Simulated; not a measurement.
# The pair Ag···F₂, charge +1: a pair, distance and slip

Aim: map the energy of the pair Ag···F₂, charge +1 over two coordinates, and find its wells, ridges and stiffness.

Program: an electronic-structure code. Level of theory: RKS PBE0-D4/def2-TZVPD. These are calculated values, not measurements.

## 1. Where the work starts

3 atoms, charge 1, spin multiplicity 1.

Atoms are counted from 1 here; the program's logs count them from 0.

Bond lengths: Ag1–F3 2.438 Å, F2–F3 1.424 Å. Angles: Ag1–F3–F2 110.5°.

Coordinates:

```xyz
3
AgF2
Ag   -0.0023    0.0125   -1.8458
F     0.1101   -0.5861    1.3212
F    -0.1078    0.5736    0.5246
```

## 5. Plan of the scan

First coordinate, separation of F3 and Ag1 along their line in the relaxed pair: 15 values from 2.111 to 4.111 Å. Second coordinate, sideways slip of Ag1: 15 values from −2.200 Å.

Nothing else is relaxed (both partners rigid). Energies count from the ion and the molecule far apart, frozen as in the relaxed pair, each in its own basis (no counterpoise correction). Points are written as (first, second).

(The set-up runs are not shown.)

## 6. The run at (4.111 Å, 0.629 Å)

The input, input.yaml:

```yaml
crystal:
  periodic: [false, false, false]
  atoms:
    - { symbol: Ag, position_ang: [0.180144, -0.95861, -3.288858] }
    - { symbol: F, position_ang: [0.107648, -0.573235, 1.309568] }
    - { symbol: F, position_ang: [-0.107063, 0.569892, 0.568233] }
total_charge: 1
basis:
  gaussian: { orbitals: def2-TZVPD }
hamiltonian:
  xc: pbe0
  dispersion: d4
output:
  forces: true
```

Run with:

```
$ dft run input.yaml --threads 1 --pin off --max-ram 2560MiB --backend cpu --events-out ev --progress --plain --runs-dir out
```

The session goes on with these runs: all other points of the grid.

Before running it: what results should come out? Wanted: lowest point; highest computed point; largest force on an atom.

The runs gave:

```
                       quantity                                                                               value
                   lowest point                                                        (2.457 Å, 0.000 Å), −216 meV
         highest computed point                                        (2.111 Å, 0.000 Å), 233 meV above the lowest
largest force on an atom (eV/Å)  0.07 at (2.584 Å, 0.000 Å) to 1.67 at (2.111 Å, 0.000 Å); 0.09 at the lowest point
        time for the whole task                                                     11 min on 1 thread, shared host
```

**Reading.** The lowest computed point is at (2.457 Å, 0.000 Å), −216 meV from the ion and the molecule far apart, frozen as in the relaxed pair, each in its own basis (no counterpoise correction). No other kind of well shows on this grid. The highest computed point, (2.111 Å, 0.000 Å), lies 233 meV above the lowest. Round the minimum the valley is somewhat tilted: raising the first coordinate shifts the best value of sideways slip of Ag1 upwards (coupling k₁₂/√(k₁₁k₂₂) about −0.2). Without a counterpoise correction the wells come out somewhat too deep.

Hardware used for the timed run behind this: one thread of Arm Neoverse V1. The machine was shared with other jobs. The program was a development build.
